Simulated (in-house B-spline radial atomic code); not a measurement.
# Lv³⁺: ionisation energy by several methods

The task here is to estimate one member of a computed series from the others.

Program: in-house B-spline radial atomic code version 1. Level of theory: scalar-relativistic (X2C), several functionals, spin-polarised, exact exchange averaged over the configuration; spherical all-electron atom at the radial basis limit. These are calculated values, not measurements, unless marked.

### The system

| Property | Result |
| --- | --- |
| element | livermorium (Z = 116) |
| charge | +3 |
| electrons | 113 |
| configuration | [Rn] 5f14 6d10 7s2 7p1 |
| nucleus | Fermi, rms radius 6.123 fm |

Outer shells as boxes (Hund's rule):

[Rn] 5f14 6d10 7s2 7p1
```
[Rn] core
5f [↑↓][↑↓][↑↓][↑↓][↑↓][↑↓][↑↓]
6d [↑↓][↑↓][↑↓][↑↓][↑↓]
7s [↑↓]
7p [↑ ][  ][  ]
```

Where spins are not typed, each open shell is filled with up spins first.

The configuration is taken from the isoelectronic series, and need not be the lowest at this charge.

Set-up of the first run:

Settings of the run:

```ini
Z = 116
electrons = 113.0
configuration = [Rn] 5f14 6d10 7s2 7p1
hamiltonian = x2c
method = b3lyp
spin_polarised = True
nucleus = fermi
rms_radius = 6.122588435307758
mass_number = 293
atomic_mass = 293.204583
speed_of_light = 137.035999084
exact_exchange = averaged over the configuration
```

Run with:

```console
> python run_scf.py task.json out
```

The settings of every run stand in task.json; they run in order.

Among the steps run: B3LYP; BHandHLYP; r2SCAN0; B97-1; LC-ωPBE; TPSSh.

One of the session's tables, all rows but one given; the rest of the session is left out.

| method | ΔSCF (eV) |
| --- | --- |
| B3LYP | 32.948 |
| BHandHLYP | 32.794 |
| r2SCAN0 | 32.540 |
| B97-1 | 32.529 |
| TPSSh | 32.484 |
| LC-ωPBE | ? |

**Question.** Estimate the row for LC-ωPBE.

The run gave: ΔSCF (eV): 32.783. In the column «ΔSCF (eV)» it lies between r2SCAN0 (32.540) and BHandHLYP (32.794).

Caveats from the session: Relativistic terms that a run leaves out are large in so heavy an atom.

Run times: 6 timed runs behind this took 0.72 to 5.7 s of wall time each (median 0.8 s), on one thread (processor not recorded).
